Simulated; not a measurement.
# Bi started on a Zr site and a Ba vacancy in perovskite BaZrO3, 9 atoms, charge −1

Aim: a base single point, then the same cell under other settings, to see what each one moves.

All numbers are computed with an electronic-structure code (PAW, plane waves).

1 further run of the same task is left out (it didn't finish).

### Step 1. The starting cell

9 atoms (1 Ba, 1 Bi, 1 Zr, 6 O); a = 8.362 Å, b = 4.181 Å, c = 4.181 Å, α = 90.00°, β = 90.00°, γ = 90.00°. All atoms were shaken off their sites by about 0.07 Å along each axis. Defect site 1: (0.250, 0.500, 0.500). Defect site 2: (0.000, 0.000, 0.000). Starting moments add up to 2 μB.

### Step 2. PBEsol single point

in.yaml

```yaml
crystal:
  lattice:
    - [8.361961, 0.000000, 0.000000]
    - [0.000000, 4.180980, 0.000000]
    - [0.000000, 0.000000, 4.180980]
  atoms:
    - { symbol: Ba, position: [0.484776, 0.008285, 0.013878] }
    - { symbol: Bi, position: [0.254332, 0.497353, 0.477865], spin: 0.4 }
    - { symbol: Zr, position: [0.758271, 0.501861, 0.485151] }
    - { symbol: O, position: [0.250688, 0.477455, 0.022825], spin: 0.4 }
    - { symbol: O, position: [0.748633, 0.513943, 0.963887] }
    - { symbol: O, position: [0.000302, 0.488364, 0.512652], spin: 0.4 }
    - { symbol: O, position: [0.502279, 0.500215, 0.523557], spin: 0.4 }
    - { symbol: O, position: [0.250890, 0.977185, 0.511318], spin: 0.4 }
    - { symbol: O, position: [0.756404, 0.004794, 0.525182] }
kpoints:
  mp_grid: { grid: [2, 2, 2], shift: [0.5, 0.5, 0.5] }
hamiltonian:
  xc: pbesol
total_charge: -1
magnetization:
  spin_polarized: true
scf:
  occupations: { method: fermi_dirac, width: 0.01 }
output:
  forces: true
  eigenvalues: true
  populations: true
  charged_corrections: { epsilon: 40 }
  write_density: true
  write_potential: true
  elf: true
  volumetric_format: npy
```

Command:

```bash
> dft run in.yaml --threads 8 --pin off --max-ram 13300MiB --runs-dir r --events-out ev --progress --plain
```

What it wrote:

```text
Pseudopotentials: kind: paw
Functional definition: PBEsol
  exchange = pbesol_x
  correlation = pbesol_c
Crystal: 9 atoms, lattice volume = 146.172 Å³
Basis set: ecut = 420 eV, 2787 PW (Γ), exchange–correlation on 120×60×60 points (8 copies of the dense FFT grid, shifted against one another)
Bands: 47, of which v1, the nominal top of the filled ones, is band 37 counted from 1 (36 counted from 0)
Symmetry: 1 space group operations
Space group: P1 (ITA 1), of the structure as read, at distance tolerance 5.3e-5 Å
Magnetic group: BNS 1.1 (UNI 1), of the structure as read, at distance tolerance 5.3e-5 Å
k-points: 4 of 8 (time reversal used)
Non-local potential: Ba, projectors of the file, l = 0: 3, l = 1: 2, l = 2: 2, l = 3: 2
Non-local potential: Bi, projectors of the file, l = 0: 2, l = 1: 2, l = 2: 2, l = 3: 2
Non-local potential: Zr, projectors of the file, l = 0: 3, l = 1: 2, l = 2: 2, l = 3: 2
Non-local potential: O, projectors of the file, l = 0: 2, l = 1: 2, l = 2: 1
PAW form: soft (Blöchl's): semilocal exchange-correlation on the pseudo side does not see the compensation charge
PAW frozen core: Ba, regenerated for the run's functional, and the local potential with it (the file was generated under x = pbe(κ = 0.804, μ = 0.2195149727645171), c = pbe(β = 0.06672455060314922))
PAW frozen core: Bi, regenerated for the run's functional, and the local potential with it (the file was generated under x = pbe(κ = 0.804, μ = 0.2195149727645171), c = pbe(β = 0.06672455060314922))
PAW frozen core: Zr, regenerated for the run's functional, and the local potential with it (the file was generated under x = pbe(κ = 0.804, μ = 0.2195149727645171), c = pbe(β = 0.06672455060314922))
PAW frozen core: O, regenerated for the run's functional, and the local potential with it (the file was generated under x = pbe(κ = 0.804, μ = 0.2195149727645171), c = pbe(β = 0.06672455060314922))
PAW one-centre angular grid: Ba, 194 points (default); XC on 64 Gauss nodes
PAW one-centre angular grid: Bi, 590 points (default); XC on 64 Gauss nodes
PAW one-centre angular grid: Zr, 590 points (default); XC on 64 Gauss nodes
PAW one-centre angular grid: O, 110 points (default); XC on 64 Gauss nodes
Initial density: superposition of atomic densities (chi_scale 0.1, normalization cell, long waves kept (reshape's long-wave potential 0.68 eV rms))
Starting moments: Σ|m| = 2 μB on 5 of 9 sites
Initial wavefunctions: pseudopotential atomic-orbital guess
Functional: x = pbesol(κ = 0.804, μ = 0.12345679012345678), c = pbesol(β = 0.046)
SCF iter   1: F=—  HF=-25597.506910 eV  |F-HF|=—  |Δ(HF+E_count)|=         —  Δρ=6.37e-2 (↑6.37e-2 ↓3.80e-2)  dr2=4.65e1  dr2_m=4.65e-1  M=0.000 μB ∫|m|=0.301 μB  β_m=0.30  ethr=3.10e-3  ⟨swp⟩=12.2  Hψ=2338  notcnv=0
Mixer restart at iter 1: flushing history
[... from here the SCF cycle lines were not kept, up to the last twenty ...]
preconditioner: auto → Resta (q_TF=auto, 2.436 Å⁻¹)  ε∞=4.8  [insulator: Δε(μ)=1.319 eV  Ē_g=12.677 eV  σ=0.010 eV  W_gap=1.00  n_scr=38 (ndim 8)  ℏωp=24.6 eV  f_vac=0.085  D(μ)=0.00/eV (n_scr^D=0)  ε∞_Penn≈4.8]
spin=Collinear: Resta preconditioning applied to the charge; magnetization (m = ρ↑ − ρ↓) channel mixes plain (no charge-response kernel on spin).
SCF iter   2: F=—  HF=-25589.296290 eV  |F-HF|=—  |Δ(HF+E_count)|=    8.21e0  Δρ=2.74e-2 (↑2.74e-2 ↓1.98e-2)  dr2=1.08e1  dr2_m=2.68e-1  M=0.000 μB ∫|m|=0.162 μB  β_m=0.40  ethr=3.10e-3  ⟨swp⟩=5.0  Hψ=913  notcnv=0  defer=8
SCF iter   3: F=—  HF=-25590.567033 eV  |F-HF|=—  |Δ(HF+E_count)|=    1.27e0  Δρ=1.63e-2 (↑1.15e-2 ↓1.63e-2)  dr2=1.49e0  dr2_m=6.12e-2  M=0.000 μB ∫|m|=0.085 μB  β_m=0.59  ethr=3.10e-3  ⟨swp⟩=6.0  Hψ=874  notcnv=0  defer=8
SCF iter   4: F=—  HF=-25592.725028 eV  |F-HF|=—  |Δ(HF+E_count)|=    2.16e0  Δρ=4.88e-3 (↑4.88e-3 ↓4.72e-3)  dr2=1.31e-1  dr2_m=7.61e-4  M=0.000 μB ∫|m|=0.023 μB  β_m=0.62  ethr=2.02e-3  ⟨swp⟩=5.9  Hψ=843  notcnv=0  defer=8
SCF iter   5: F=—  HF=-25592.741738 eV  |F-HF|=—  |Δ(HF+E_count)|=   1.67e-2  Δρ=2.48e-3 (↑2.48e-3 ↓2.48e-3)  dr2=3.73e-2  dr2_m=1.74e-4  M=0.000 μB ∫|m|=0.011 μB  β_m=0.67  ethr=1.77e-4  ⟨swp⟩=4.4  Hψ=784  notcnv=0  defer=8
SCF iter   6: F=—  HF=-25592.747553 eV  |F-HF|=—  |Δ(HF+E_count)|=   5.81e-3  Δρ=1.16e-3 (↑1.13e-3 ↓1.16e-3)  dr2=7.64e-3  dr2_m=2.87e-5  M=0.000 μB ∫|m|=0.004 μB  β_m=0.62  ethr=5.05e-5  ⟨swp⟩=5.5  Hψ=784  notcnv=0  defer=8
SCF iter   7: F=—  HF=-25592.749324 eV  |F-HF|=—  |Δ(HF+E_count)|=   1.77e-3  Δρ=3.35e-4 (↑3.35e-4 ↓3.31e-4)  dr2=1.11e-3  dr2_m=2.13e-6  M=0.000 μB ∫|m|=0.001 μB  β_m=0.81  ethr=1.03e-5  ⟨swp⟩=5.0  Hψ=780  notcnv=0  defer=8
SCF iter   8: F=—  HF=-25592.751549 eV  |F-HF|=—  |Δ(HF+E_count)|=   2.22e-3  Δρ=1.60e-4 (↑1.56e-4 ↓1.60e-4)  dr2=2.43e-4  dr2_m=1.10e-7  M=-0.000 μB ∫|m|=0.000 μB  β_m=0.90  ethr=1.50e-6  ⟨swp⟩=5.0  Hψ=664  notcnv=0  defer=8
SCF iter   9: F=—  HF=-25592.752225 eV  |F-HF|=—  |Δ(HF+E_count)|=   6.76e-4  Δρ=9.46e-5 (↑9.46e-5 ↓9.35e-5)  dr2=6.58e-5  dr2_m=4.16e-8  M=0.000 μB ∫|m|=0.000 μB  β_m=0.85  ethr=3.28e-7  ⟨swp⟩=4.0  Hψ=680  notcnv=0  defer=8
SCF iter  10: F=—  HF=-25592.752350 eV  |F-HF|=—  |Δ(HF+E_count)|=   1.25e-4  Δρ=6.79e-5 (↑6.79e-5 ↓6.74e-5)  dr2=2.49e-5  dr2_m=2.32e-8  M=0.000 μB ∫|m|=0.000 μB  β_m=0.75  ethr=8.89e-8  ⟨swp⟩=2.0  Hψ=636  notcnv=0  defer=8
SCF iter  11: F=—  HF=-25592.752360 eV  |F-HF|=—  |Δ(HF+E_count)|=   9.31e-6  Δρ=2.57e-5 (↑2.33e-5 ↓2.57e-5)  dr2=3.33e-6  dr2_m=1.48e-8  M=0.000 μB ∫|m|=0.000 μB  β_m=0.72  ethr=3.37e-8  ⟨swp⟩=2.0  Hψ=568  notcnv=0  defer=8
SCF iter  12: F=—  HF=-25592.752364 eV  |F-HF|=—  |Δ(HF+E_count)|=   3.89e-6  Δρ=9.22e-6 (↑8.50e-6 ↓9.22e-6)  dr2=3.77e-7  dr2_m=1.59e-9  M=0.000 μB ∫|m|=0.000 μB  β_m=0.71  ethr=4.51e-9  ⟨swp⟩=2.0  Hψ=584  notcnv=0  defer=8
SCF iter  13: F=—  HF=-25592.752364 eV  |F-HF|=—  |Δ(HF+E_count)|=   5.22e-7  Δρ=2.80e-6 (↑2.75e-6 ↓2.80e-6)  dr2=5.42e-8  dr2_m=3.05e-10  M=0.000 μB ∫|m|=0.000 μB  β_m=0.82  ethr=5.10e-10  ⟨swp⟩=2.0  Hψ=584  notcnv=0  defer=8
SCF iter  14: F=-25592.752364 eV  HF=-25592.752364 eV  |F-HF|=5.86e-9  |Δ(HF+E_count)|=   9.42e-8  Δρ=1.40e-6 (↑1.40e-6 ↓1.39e-6)  dr2=1.22e-8  dr2_m=3.18e-12  M=0.000 μB ∫|m|=0.000 μB  ethr=7.32e-11  ⟨swp⟩=24.6  Hψ=3511  notcnv=0
SCF 1 converged in 14 iterations: F = -25592.752364 eV  dr2 = 1.22e-8
WARN: the starting moments were not kept: the SCF closed with an absolute magnetisation of 2.2e-6 μB, where they sum to 2 μB in size (5 sites). That is at most 0.1 of that sum. Measured as dr2_m measures the in/out step, that magnetisation stands 9.4e-13 eV from none, at or under the dr2_threshold of 1.0e-7 eV: it is no larger than a step whose dr2_m would equal this threshold. The system may hold [...]
SCF converged after 14 iterations
Magnetization: 0.0000 μB (37.0000 up, 37.0000 down)
Absolute magnetization: 0.0000 μB (∫|ρ↑−ρ↓|, with the PAW one-centre terms)
Spin contamination: 0.0000 ħ² per cell (⟨S²⟩ above its minimum at these occupations)
Per-site moments (μB) at R_I (Å): [(1.617033127934775e-8, 1.1432120923847746), (2.5385910683992413e-8, 0.7856371759922658), (5.6058690981487814e-8, 0.8265857726749657), (-1.288858518518105e-7, 0.7856371759922658), (-6.87420893703582e-8, 0.8265857726749657), (-5.466113885403089e-7, 0.8365098491423295), (8.797078343851434e-9, 0.8588827825904365), (-1.7713149196634948e-7, 0.829638004654986), (-1.4682 [...]
Free energy (F): -25592.752364 eV
Harris-Foulkes:  -25592.752364 eV  (|F-HF|=5.86e-9)
Internal energy: -25592.752364 eV  (E = F + TS)
E sigma→0 (E₀):  -25592.752364 eV
Fermi energy:    7.611338 eV
--- Per-component energies (eV) ---
  E_band       = -366.644674
  E_kinetic    = 1866.434866
  E_local      = -5631.493194  (includes V_loc(G=0)·N_el)
  E_nonlocal   = 1002.087175
  E_hartree    = 2033.162505
  E_xc         = -920.908744
  E_vxc        = -1039.665877  (∫ρ·V_xc dr)
  E_paw        = -19472.098984  (= ΣΔE_a)
  E_vpaw       = -630.347621  (= ΣTr[D̂ρ^β])
  E_aug_tail   = 0.014034  (compensation charges beyond the density's cutoff)
  E_ewald      = -4470.568656
  E_core_change = 0.618633  (= ΣΔE_core)
  E_smearing   = -0.000000  (= −TS)
  E_closure    = 0.000000  (closes the sum)
  E_deformation_potential = -15.906273  (in the stress; not in F)
  Σ components = -25592.752364   (vs F -25592.752364, Δ=0.00e0)
--- Forces (eV/Å), atoms counted from 1 ---
  atom   1  Ba     1.86903876    -0.24264673    -0.62811539
  atom   2  Bi    -4.38150358    -1.02674619     3.78732661
  atom   3  Zr     2.49330432     0.21305797     0.27325664
  atom   4  O      1.13328352    -0.05198011    -3.66371585
  atom   5  O     -1.41080844    -0.25404539     1.89513836
  atom   6  O      2.17924436     0.00430643    -0.17824774
  atom   7  O     -1.28527584    -0.14986913    -0.26392236
  atom   8  O      1.17491359     1.52959808     0.10461322
  atom   9  O     -1.77215850    -0.02167159    -1.32635902
  max |Σ_I F_I| component: 3.82e-5 eV/Å
--- Charged-cell corrections in eV (Makov–Payne, q = -1.000 e, ε = 40.000) ---
  F (periodic)     = -25592.752364  (uncorrected; the corrections below are reported, never added to it)
  E_corr1          = +0.077743  (monopole, q²α_M/2εL)
  F Makov-Payne    = -25592.674621  (F + E_corr1; no measured alignment; for a localised charge, not one spread in a band: unchecked)
--- Band table (eV; the first three rows and the last of 8) ---
  k-point 0 ↑: bands = ["-39.7252", "-19.1974", "-18.2654", "-17.9780", "-17.9101", "-16.5634", "-16.2728", "-15.8455", "-15.7961", "-15.7709", "-11.9864", "-10.2881", "-9.9214", "-8.5768", "-7.9790", "-7.7602", "-4.5731", "-4.3768", "-4.2546", "-3.1003", "1.9636", "2.3640", "3.1591", "3.7874", "4.0340", "4.3399", "4.6356", "4.8695", "4.9547", "5.2011", "5.2098", "5.6312", "5.7372", "5.8387", "6.8162", "6.9386", "7.3502", "7.8652", "11.9238", "12.1659", "12.4813", "12.7411", "12.8393", "13.3898", "13.6152", "13.8093", "14.5425"]
  k-point 1 ↑: bands = ["-39.7252", "-19.1974", "-18.2655", "-17.9789", "-17.9093", "-16.5631", "-16.2731", "-15.8455", "-15.7952", "-15.7719", "-11.9874", "-10.2949", "-9.9100", "-8.5757", "-7.9730", "-7.7668", "-4.5739", "-4.3737", "-4.2725", "-3.0948", "1.9384", "2.4632", "3.2265", "3.6146", "4.0052", "4.3805", "4.6146", "4.7407", "4.9639", "5.1998", "5.2883", "5.6677", "5.7627", "5.8841", "6.7906", "6.9456", "7.3359", "7.9156", "11.9237", "12.1265", "12.4981", "12.7412", "12.8432", "13.4018", "13.6227", "13.8053", "14.4940"]
  k-point 2 ↑: bands = ["-39.7252", "-19.1974", "-18.2655", "-17.9789", "-17.9093", "-16.5631", "-16.2731", "-15.8456", "-15.7952", "-15.7719", "-11.9877", "-10.2934", "-9.9102", "-8.5776", "-7.9732", "-7.7665", "-4.5739", "-4.3712", "-4.2702", "-3.0989", "1.9664", "2.4647", "3.0289", "3.7553", "4.0214", "4.4061", "4.6559", "4.8499", "4.9238", "5.1924", "5.2843", "5.6148", "5.7487", "5.8047", "6.8225", "6.9431", "7.3360", "7.9034", "11.9911", "12.1182", "12.4884", "12.7534", "12.8591", "13.3729", "13.6215", "13.7925", "14.3965"]
  k-point 3 ↓: bands = ["-39.7252", "-19.1974", "-18.2654", "-17.9780", "-17.9101", "-16.5634", "-16.2728", "-15.8455", "-15.7961", "-15.7709", "-11.9859", "-10.2904", "-9.9211", "-8.5742", "-7.9790", "-7.7606", "-4.5734", "-4.3761", "-4.2538", "-3.1047", "1.9505", "2.3655", "3.2667", "3.7244", "4.0273", "4.3527", "4.6157", "4.7409", "5.0422", "5.1992", "5.2110", "5.6102", "5.7595", "5.8574", "6.8011", "6.9435", "7.3521", "7.8785", "11.8962", "12.1837", "12.4825", "12.7426", "12.8467", "13.4066", "13.6256", "13.8002", "14.4938"]
--- Löwdin populations: 9 sites ---
  site symbol       q [e]    m [muB]
     0     Ba      8.2124     0.0000
     1     Bi     13.1548     0.0000
     2     Zr     10.8320     0.0000
     3      O      6.9304    -0.0000
     4      O      6.7987    -0.0000
     5      O      6.6790    -0.0000
     6      O      6.9209     0.0000
     7      O      6.9391    -0.0000
     8      O      6.8103    -0.0000
  spilling = 0.009760 (of n_electrons = 74.000000)
```

Wall time 3.4 s (8 threads of Intel Xeon Platinum 8375C at 2.90GHz, shared host); peak memory 0.69 GiB.

The moments did not stay on the atoms that were seeded.

At a 2×2×2 mesh the filled levels end at 7.352 eV and the empty ones begin at 7.865 eV, a spacing of 0.51 eV.

Density in a lattice plane of the grid's cell (edges 8.36 and 4.18 Å, at 0.488 of the third edge), which holds Bi and Zr and O.

Values in e/Å³, 6 rows by 12 columns:
```
0.07 0.06 0.26 0.87 0.31 0.09 0.11 0.10 0.57 2.52 0.50 0.07
1.66 0.44 0.46 1.82 0.57 0.50 2.05 0.50 0.39 1.79 0.59 0.43
7.49 1.38 2.23 7.83 3.02 1.32 7.26 1.42 1.71 3.24 2.75 1.37
1.01 0.36 0.76 3.61 1.02 0.34 0.83 0.31 0.54 2.65 0.91 0.35
0.05 0.06 0.49 2.08 0.57 0.09 0.07 0.08 0.29 0.78 0.26 0.05
0.01 0.05 1.07 7.14 1.19 0.09 0.04 0.09 1.08 6.56 0.94 0.05
```
Columns run along the first of these edges and rows up along the second, over one cell in 12 and 6 even steps from the bottom left corner. Atoms in the plane (fractional): Bi at (0.25, 0.48), Zr at (0.76, 0.49), O at (0.25, 0.02), O at (0.75, 0.96), O at (0.00, 0.51), O at (0.50, 0.52).

ELF in the same plane.

Ten even steps from ' ' (0.01) to '@' (0.85):
```
      --%%@@%%@@%%--        ..++@@%%##@@@@++    
++--    ::======::....--==::..::**##%%##++..  --
@@%%++::::------::::==%%@@%%==  ..--====..  ==%%
%%@@##--==--::::==--##%%##@@%%..++@@%%@@##::##@@
--**##----  ..  ----####--##%%::%%%%..++@@--####
@@@@**--==..  ..==--**@@@@@@##..##@@##%%%%::**@@
%%##--..----------::::**%%##--  ::**####--  --%%
--..  ..==****++==::  ..::..  ..::------..    ::
      ++@@@@**%%%%++..      ..==%%@@@@@@%%--    
    ..**@@%%==%%@@**..      ::**@@##++%%@@**..  
```
Columns run along the first of these edges and rows up along the second, over one cell in 24 and 10 even steps from the bottom left corner. Atoms in the plane (fractional): Bi at (0.25, 0.48), Zr at (0.76, 0.49), O at (0.25, 0.02), O at (0.75, 0.96), O at (0.00, 0.51), O at (0.50, 0.52).

Both are smooth fields of the valence electrons: close to the nuclei they are not physical.

The highest ELF values outside the cores: 0.86 beside O, off the lines to its neighbours, 0.6 Å from O; 0.84 in the shell around O, 0.6 Å from O.

### Step 3. Variant: accuracy low

in.yaml, as its differences from that of step 2:

```diff
@@ -1 +1,2 @@
+accuracy: low
 crystal:
@@ -24,2 +25,3 @@
   occupations: { method: fermi_dirac, width: 0.01 }
+  max_iter: 100
 output:
@@ -27,4 +29,3 @@
   eigenvalues: true
-  populations: true
-  charged_corrections: { epsilon: 40 }
+  stress: true
   write_density: true
```

Command:

```bash
> dft run in.yaml --threads 8 --pin off --max-ram 13300MiB --runs-dir r --events-out ev --progress --plain
```

What it wrote, shortened:

```text
[... 2 set-up lines as earlier in the session ...]
[...]
Crystal: 9 atoms, lattice volume = 146.172 Å³
Basis set: ecut = 420 eV, 2787 PW (Γ), exchange–correlation on 120×60×60 points (8 copies of the dense FFT grid, shifted against one another)
Bands: 47, of which v1, the nominal top of the filled ones, is band 37 counted from 1 (36 counted from 0)
[... 2 set-up lines as earlier in the session ...]
Magnetic group: BNS 1.1 (UNI 1), of the structure as read, at distance tolerance 5.3e-5 Å
k-points: 4 of 8 (time reversal used)
[...]
Starting moments: Σ|m| = 2 μB on 5 of 9 sites
[...]
SCF iter   1: F=—  HF=-25597.506910 eV  |F-HF|=—  |Δ(HF+E_count)|=         —  Δρ=6.37e-2 (↑6.37e-2 ↓3.80e-2)  dr2=4.65e1  dr2_m=4.65e-1  M=0.000 μB ∫|m|=0.301 μB  β_m=0.30  ethr=3.10e-3  ⟨swp⟩=12.2  Hψ=2338  notcnv=0
[...]
[... from here the SCF cycle lines were not kept, up to the last twenty ...]
[...]
WARN: the starting moments were not kept: the SCF closed with an absolute magnetisation of 2.2e-6 μB, where they sum to 2 μB in size (5 sites). That is at most 0.1 of that sum. Measured as dr2_m measures the in/out step, that magnetisation stands 9.4e-13 eV from none, at or under the [...]
SCF converged after 14 iterations
Magnetization: 0.0000 μB (37.0000 up, 37.0000 down)
Absolute magnetization: 0.0000 μB (∫|ρ↑−ρ↓|, with the PAW one-centre terms)
Spin contamination: 0.0000 ħ² per cell (⟨S²⟩ above its minimum at these occupations)
[...]
Free energy (F): -25592.752364 eV
[...]
E sigma→0 (E₀):  -25592.752364 eV
Fermi energy:    7.611338 eV
[...]
--- Forces (eV/Å), atoms counted from 1 ---
  atom   1  Ba     1.86903876    -0.24264673    -0.62811539
  atom   2  Bi    -4.38150358    -1.02674619     3.78732661
  atom   3  Zr     2.49330432     0.21305797     0.27325664
  atom   4  O      1.13328352    -0.05198011    -3.66371585
  atom   5  O     -1.41080844    -0.25404539     1.89513836
  atom   6  O      2.17924436     0.00430643    -0.17824774
  atom   7  O     -1.28527584    -0.14986913    -0.26392236
  atom   8  O      1.17491359     1.52959808     0.10461322
[...]
--- Stress (GPa, compression-positive) ---
      -10.678748      -0.559228       0.329617
       -0.559228      -2.157525       0.513553
        0.329617       0.513553       1.715117
  P = ⅓ Tr σ = -3.7071 GPa (-37.071 kbar)
--- Band table (eV; the first three rows and the last of 8) ---
[...]
```

Wall time 3.1 s (8 threads of Intel Xeon Platinum 8375C at 2.90GHz, shared host); peak memory 0.68 GiB.

The moments did not stay on the atoms that were seeded.

Energy and forces are those of the base run within numerical noise: this change altered nothing in this cell.

### Step 4. Variant: mixer msr1

in.yaml, as its differences from that of step 3:

```diff
@@ -1,2 +1 @@
-accuracy: low
 crystal:
@@ -25,3 +24,4 @@
   occupations: { method: fermi_dirac, width: 0.01 }
-  max_iter: 100
+  max_iter: 80
+  mixing: { algorithm: msr1 }
 output:
@@ -30,5 +30 @@
   stress: true
-  write_density: true
-  write_potential: true
-  elf: true
-  volumetric_format: npy
```

Command:

```bash
> dft run in.yaml --threads 8 --pin off --max-ram 13300MiB --runs-dir r --events-out ev --progress --plain
```

What it wrote, shortened:

```text
[... 2 set-up lines as earlier in the session ...]
[...]
Crystal: 9 atoms, lattice volume = 146.172 Å³
Basis set: ecut = 420 eV, 2787 PW (Γ), exchange–correlation on 120×60×60 points (8 copies of the dense FFT grid, shifted against one another)
Bands: 47, of which v1, the nominal top of the filled ones, is band 37 counted from 1 (36 counted from 0)
[... 2 set-up lines as earlier in the session ...]
Magnetic group: BNS 1.1 (UNI 1), of the structure as read, at distance tolerance 5.3e-5 Å
k-points: 4 of 8 (time reversal used)
[...]
Starting moments: Σ|m| = 2 μB on 5 of 9 sites
[...]
SCF iter   1: F=—  HF=-25597.506910 eV  |F-HF|=—  |Δ(HF+E_count)|=         —  Δρ=6.37e-2 (↑6.37e-2 ↓3.80e-2)  dr2=4.65e1  dr2_m=4.65e-1  M=0.000 μB ∫|m|=0.301 μB  β_m=0.30  ethr=3.10e-3  ⟨swp⟩=12.2  Hψ=2338  notcnv=0
[...]
[... from here the SCF cycle lines were not kept, up to the last twenty ...]
[...]
WARN: the starting moments were not kept: the SCF closed with an absolute magnetisation of 2.3e-6 μB, where they sum to 2 μB in size (5 sites). That is at most 0.1 of that sum. Measured as dr2_m measures the in/out step, that magnetisation stands 1.0e-12 eV from none, at or under the [...]
SCF converged after 14 iterations
Magnetization: 0.0000 μB (37.0000 up, 37.0000 down)
Absolute magnetization: 0.0000 μB (∫|ρ↑−ρ↓|, with the PAW one-centre terms)
Spin contamination: 0.0000 ħ² per cell (⟨S²⟩ above its minimum at these occupations)
[...]
Free energy (F): -25592.752364 eV
[...]
E sigma→0 (E₀):  -25592.752364 eV
Fermi energy:    7.611338 eV
[...]
--- Forces (eV/Å), atoms counted from 1 ---
  atom   1  Ba     1.86903891    -0.24264680    -0.62811522
  atom   2  Bi    -4.38151573    -1.02674650     3.78732602
  atom   3  Zr     2.49330405     0.21305783     0.27325677
  atom   4  O      1.13328433    -0.05197993    -3.66371608
  atom   5  O     -1.41080927    -0.25404541     1.89513863
  atom   6  O      2.17924486     0.00430653    -0.17824806
  atom   7  O     -1.28527608    -0.14986907    -0.26392247
  atom   8  O      1.17491412     1.52959802     0.10461324
[...]
--- Stress (GPa, compression-positive) ---
      -10.678735      -0.559228       0.329618
       -0.559228      -2.157530       0.513553
        0.329618       0.513553       1.715108
  P = ⅓ Tr σ = -3.7071 GPa (-37.071 kbar)
--- Band table (eV; the first three rows and the last of 8) ---
[...]
```

Wall time 2.8 s (8 threads of Intel Xeon Platinum 8375C at 2.90GHz, shared host); peak memory 0.67 GiB.

The moments did not stay on the atoms that were seeded.

Change from the base: energy 0.0 meV/atom; forces by 0.000 eV/Å rms; frontier spacing 0.51 eV (base 0.51).

(Continued in part 2 of 2.)
